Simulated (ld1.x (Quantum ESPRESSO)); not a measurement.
# A TM potential for Pb, from input to tests

Task: generate the file, and judge it by its errors in other configurations, its logarithmic derivatives, its ghosts and its cutoff.

Method: ld1.x (Quantum ESPRESSO) 7.5, LDA (PZ), fully relativistic.

2 further runs of the same task are left out: 1 that didn't finish, 1 set aside as unsound or not needed.

### 1 Settings

The settings as typed:

```
element                 : lead (Pb, Z = 82)
type                    : norm-conserving Troullier–Martins (Kleinman–Bylander form)
frozen core             : [Xe] 4f14
valence charge          : 14
reference configuration : 5d10 6s2 6p2
partial waves           : 6s (bound): rc 2.48 bohr; 6p (bound): rc 2.60 bohr; 5f channel at -0.1 Ry: rc 2.72 bohr; 5d (bound): rc 1.92 bohr
local potential         : the d channel
core correction         : not asked for
```

The outer shells as boxes (Hund's rule for the drawing; the calculation is spin-unpolarised):

```
[Xe] core
4f [↑↓][↑↓][↑↓][↑↓][↑↓][↑↓][↑↓]
5d [↑↓][↑↓][↑↓][↑↓][↑↓]
6s [↑↓]
6p [↑ ][↑ ][  ]
```

The nodes and maxima of the atom's own shells, from an earlier all-electron run, set the scale for the radii.

All-electron outer shells of the reference configuration (LDA (PZ), scalar-relativistic, ld1.x):

```json
{"shell": "4f", "level (eV)": "-133.26", "outermost node (bohr)": "–", "outermost maximum (bohr)": "0.35"}
{"shell": "5p", "level (eV)": "-85.96", "outermost node (bohr)": "0.49", "outermost maximum (bohr)": "0.88"}
{"shell": "5d", "level (eV)": "-21.29", "outermost node (bohr)": "0.52", "outermost maximum (bohr)": "1.07"}
{"shell": "6s", "level (eV)": "-12.32", "outermost node (bohr)": "1.01", "outermost maximum (bohr)": "1.95"}
{"shell": "6p", "level (eV)": "-3.71", "outermost node (bohr)": "1.18", "outermost maximum (bohr)": "2.63"}
```

### 2 The generation run

Input file Pb.in:

```
 &input
   title='Pb', zed=82., rel=2, dft='PZ', iswitch=3,
   config='[Xe] 4f14 5d10 5f-2 6s2 6p2', rel_dist='average',
   nld=7, rlderiv=2.95, eminld=-4.0, emaxld=5.0, deld=0.02
 /
 &inputp
   pseudotype=2, tm=.true., lloc=2,
   nlcc=.false.,
   file_pseudopw='Pb.UPF', file_wfcaegen='ae.wfc', file_wfcncgen='nc.wfc', file_beta='beta', file_chi='chi'
 /
4
6S  1  0   2.00   0.00  2.48  2.48  0.0
6P  2  1   2.00   0.00  2.60  2.60  0.0
5F  4  3  -2.00  -0.10  2.72  2.72  0.0
5D  3  2  10.00   0.00  1.92  1.92  0.0
 &test
   configts(1)='5d10 6s2 6p2'
 /
```

Run with:

```bash
$ ld1.x < Pb.in > Pb.out
```

The output, Pb.out (without the banner and most projector matrices):

```text
     Program LD1 v.7.5
     --------------------------- All-electron run ----------------------------

     Pb
     dirac relativistic calculation

     atomic number is 82.00
     dft =PZ   lsd =0 sic =0 latt =0  beta=0.20 tr2=1.0E-14
     Exchange-correlation= PZ
                           (   1   1   0   0   0   0   0)
     mesh =1281 r(mesh) =  98.81810 a.u. xmin = -7.00 dx = 0.01250
     1 Ry =  13.60569312 eV, c = 137.03599908

     n l j   nl                  e(Ry)          e(Ha)          e(eV)
     Spin orbit split results
     1 0 0.5 1S 1( 2.00)     -6461.4495     -3230.7248    -87912.4993
     2 0 0.5 2S 1( 2.00)     -1154.7874      -577.3937    -15711.6835
     2 1 0.5 2P 1( 2.00)     -1109.1849      -554.5924    -15091.2288
     2 1 1.5 2P 1( 4.00)      -948.3963      -474.1982    -12903.5893
     3 0 0.5 3S 1( 2.00)      -277.1405      -138.5703     -3770.6890
     3 1 0.5 3P 1( 2.00)      -256.5387      -128.2694     -3490.3873
     3 1 1.5 3P 1( 4.00)      -220.6708      -110.3354     -3002.3798
     4 0 0.5 4S 1( 2.00)       -62.6801       -31.3400      -852.8060
     4 1 0.5 4P 1( 2.00)       -53.7699       -26.8850      -731.5770
     4 1 1.5 4P 1( 4.00)       -44.9710       -22.4855      -611.8621
     3 2 1.5 3D 1( 4.00)      -186.7317       -93.3658     -2540.6142
     3 2 2.5 3D 1( 6.00)      -179.0946       -89.5473     -2436.7056
     5 0 0.5 5S 1( 2.00)       -10.5791        -5.2896      -143.9362
     5 1 0.5 5P 1( 2.00)        -7.5275        -3.7638      -102.4173
     5 1 1.5 5P 1( 4.00)        -5.8673        -2.9337       -79.8289
     4 2 1.5 4D 1( 4.00)       -30.4396       -15.2198      -414.1518
     4 2 2.5 4D 1( 6.00)       -28.7976       -14.3988      -391.8116
     4 3 2.5 4F 1( 6.00)        -9.9636        -4.9818      -135.5617
     4 3 3.5 4F 1( 8.00)        -9.5935        -4.7968      -130.5263
     5 2 1.5 5D 1( 4.00)        -1.6734        -0.8367       -22.7681
     5 2 2.5 5D 1( 6.00)        -1.4822        -0.7411       -20.1669
     6 0 0.5 6S 1( 2.00)        -0.9016        -0.4508       -12.2671
     6 1 0.5 6P 1( 0.67)        -0.3547        -0.1773        -4.8254
     6 1 1.5 6P 1( 1.33)        -0.2440        -0.1220        -3.3202
     Averaged results
     1 0     1S 1( 2.00)     -6461.4495     -3230.7248    -87912.4993
     2 0     2S 1( 2.00)     -1154.7874      -577.3937    -15711.6835
     2 1     2P 1( 6.00)     -1001.9925      -500.9963    -13632.8025
     3 0     3S 1( 2.00)      -277.1405      -138.5703     -3770.6890
     3 1     3P 1( 6.00)      -232.6268      -116.3134     -3165.0490
     4 0     4S 1( 2.00)       -62.6801       -31.3400      -852.8060
     4 1     4P 1( 6.00)       -47.9040       -23.9520      -651.7671
     3 2     3D 1(10.00)      -182.1494       -91.0747     -2478.2690
     5 0     5S 1( 2.00)       -10.5791        -5.2896      -143.9362
     5 1     5P 1( 6.00)        -6.4207        -3.2104       -87.3584
     4 2     4D 1(10.00)       -29.4544       -14.7272      -400.7477
     4 3     4F 1(14.00)        -9.7521        -4.8761      -132.6843
     5 2     5D 1(10.00)        -1.5587        -0.7794       -21.2073
     5 3     5F 1( 0.00)        -0.5152        -0.2576        -7.0098
     6 0     6S 1( 2.00)        -0.9016        -0.4508       -12.2671
     6 1     6P 1( 2.00)        -0.2809        -0.1405        -3.8219

     final scf error:  7.7E-15 reached in  23 iterations

     Etot =  -41834.583882 Ry,  -20917.291941 Ha, -569188.510230 eV

     Ekin =   48702.015561 Ry,   24351.007781 Ha,  662624.678197 eV
     Encl = -105924.358417 Ry,  -52962.179209 Ha,-1441174.314873 eV
     Eh   =   16145.470280 Ry,    8072.735140 Ha,  219670.313953 eV
     Exc  =    -757.711306 Ry,    -378.855653 Ha,  -10309.187507 eV

     normalization and overlap integrals

     s(1S/1S) =  1.000000  <r> =   0.0161  <r2> =    0.0004  r(max) =   0.0099
     s(2S/2S) =  1.000000  <r> =   0.0669  <r2> =    0.0054  r(max) =   0.0575
     s(2P/2P) =  1.000000  <r> =   0.0549  <r2> =    0.0038  r(max) =   0.0426
     s(2P/2P) =  1.000000  <r> =   0.0638  <r2> =    0.0050  r(max) =   0.0495
     s(3S/3S) =  1.000000  <r> =   0.1741  <r2> =    0.0348  r(max) =   0.1622
     s(3P/3P) =  1.000000  <r> =   0.1645  <r2> =    0.0316  r(max) =   0.1504
     s(3P/3P) =  1.000000  <r> =   0.1808  <r2> =    0.0380  r(max) =   0.1663
     s(4S/4S) =  1.000000  <r> =   0.3843  <r2> =    0.1669  r(max) =   0.3609
     s(4P/4P) =  1.000000  <r> =   0.3854  <r2> =    0.1692  r(max) =   0.3609
     s(4P/4P) =  1.000000  <r> =   0.4202  <r2> =    0.2007  r(max) =   0.3939
     s(3D/3D) =  1.000000  <r> =   0.1570  <r2> =    0.0289  r(max) =   0.1295
     s(3D/3D) =  1.000000  <r> =   0.1619  <r2> =    0.0307  r(max) =   0.1328
     s(5S/5S) =  1.000000  <r> =   0.8533  <r2> =    0.8164  r(max) =   0.7932
     s(5P/5P) =  1.000000  <r> =   0.9116  <r2> =    0.9377  r(max) =   0.8235
     s(5P/5P) =  1.000000  <r> =   1.0045  <r2> =    1.1396  r(max) =   0.9101
     s(4D/4D) =  1.000000  <r> =   0.4248  <r2> =    0.2085  r(max) =   0.3842
     s(4D/4D) =  1.000000  <r> =   0.4359  <r2> =    0.2194  r(max) =   0.3939
     s(4F/4F) =  1.000000  <r> =   0.4509  <r2> =    0.2435  r(max) =   0.3476
     s(4F/4F) =  1.000000  <r> =   0.4572  <r2> =    0.2504  r(max) =   0.3520
     s(5D/5D) =  1.000000  <r> =   1.2792  <r2> =    1.9070  r(max) =   1.0574
     s(5D/5D) =  1.000000  <r> =   1.3293  <r2> =    2.0647  r(max) =   1.0841
     s(6S/6S) =  1.000000  <r> =   2.3080  <r2> =    6.0561  r(max) =   1.9509
     s(6P/6P) =  1.000000  <r> =   2.9982  <r2> =   10.4642  r(max) =   2.3828
     s(6P/6P) =  1.000000  <r> =   3.4985  <r2> =   14.3025  r(max) =   2.7684

     ------------------------ End of All-electron run ------------------------

     --------------------- Generating NC pseudopotential ---------------------

      Generating local pot.: lloc=2, j= 1.50, matching radius rcloc =   1.9200

      Generating local pot.: lloc=2, j= 2.50, matching radius rcloc =   1.9200

     Fully relativistic calculation: |psi|^2

     Wfc 6S LC norm =  0.99989970 SC norm =  0.00009888 missing  0.00000141

     Wfc 6P LC norm =  0.99994314 SC norm =  0.00005665 missing  0.00000021

     Wfc 6P LC norm =  0.99995947 SC norm =  0.00003686 missing  0.00000368

      Wfc   6S  rcut= 2.505  Using Troullier-Martins method

      Wfc   6P  rcut= 2.568  Using Troullier-Martins method

      Wfc   6P  rcut= 2.568  Using Troullier-Martins method

      Wfc   5F  rcut= 2.700  Using Troullier-Martins method

      Wfc   5F  rcut= 2.700  Using Troullier-Martins method

     ------------------- End of pseudopotential generation -------------------

     [... the all-electron block is printed once more ...]


     Computing logarithmic derivative in   2.96551
     Computing logarithmic derivative in   2.96551
     Computing the partial wave expansion
     R is outside the sphere for l=    0 j= 0.50
     R is outside the sphere for l=    1 j= 0.50
     R is outside the sphere for l=    1 j= 1.50
       no projector for channel:   2
       no projector for channel:   2
     R is outside the sphere for l=    3 j= 2.50
     R is outside the sphere for l=    3 j= 3.50

     ---------------------- Testing the pseudopotential ----------------------

     Pb
     dirac relativistic calculation

     atomic number is 82.00   valence charge is 14.00
     dft =PZ   lsd =0 sic =0 latt =0  beta=0.20 tr2=1.0E-14
     mesh =1281 r(mesh) =  98.81810 xmin = -7.00 dx = 0.01250

     n l  j  nl             e AE (Ry)       e PS (Ry)    De AE-PS (Ry)
     3 2 1.5 5D   1( 4.00)       -1.67342       -1.55624       -0.11718  !
     3 2 2.5 5D   1( 6.00)       -1.48224       -1.55624        0.07401  !
     1 0 0.5 6S   1( 2.00)       -0.90162       -0.90162        0.00000
     2 1 0.5 6P   1( 0.67)       -0.35466       -0.35466       -0.00000
     2 1 1.5 6P   1( 1.33)       -0.24403       -0.24403        0.00000

     eps = 1.0E-14  iter = 12

     Etot =  -41834.583882 Ry,  -20917.291941 Ha, -569188.510230 eV
     Etotps =  -119.672813 Ry,     -59.836406 Ha,   -1628.231562 eV

     Ekin =      70.926689 Ry,      35.463345 Ha,     965.006769 eV
     Encl =    -285.617496 Ry,    -142.808748 Ha,   -3886.024000 eV
     Ehrt =     106.174209 Ry,      53.087105 Ha,    1444.573709 eV
     Ecxc =     -14.271132 Ry,      -7.135566 Ha,    -194.168648 eV
     Epseu=       3.114917 Ry,       1.557459 Ha,      42.380607 eV

     ---------------------- End of pseudopotential test ----------------------
```

Run time: 3.9 s. Hardware: 1 thread, shared host. This counts the later configuration tests of the new file too.

(Part 1 of 2 ends here.)
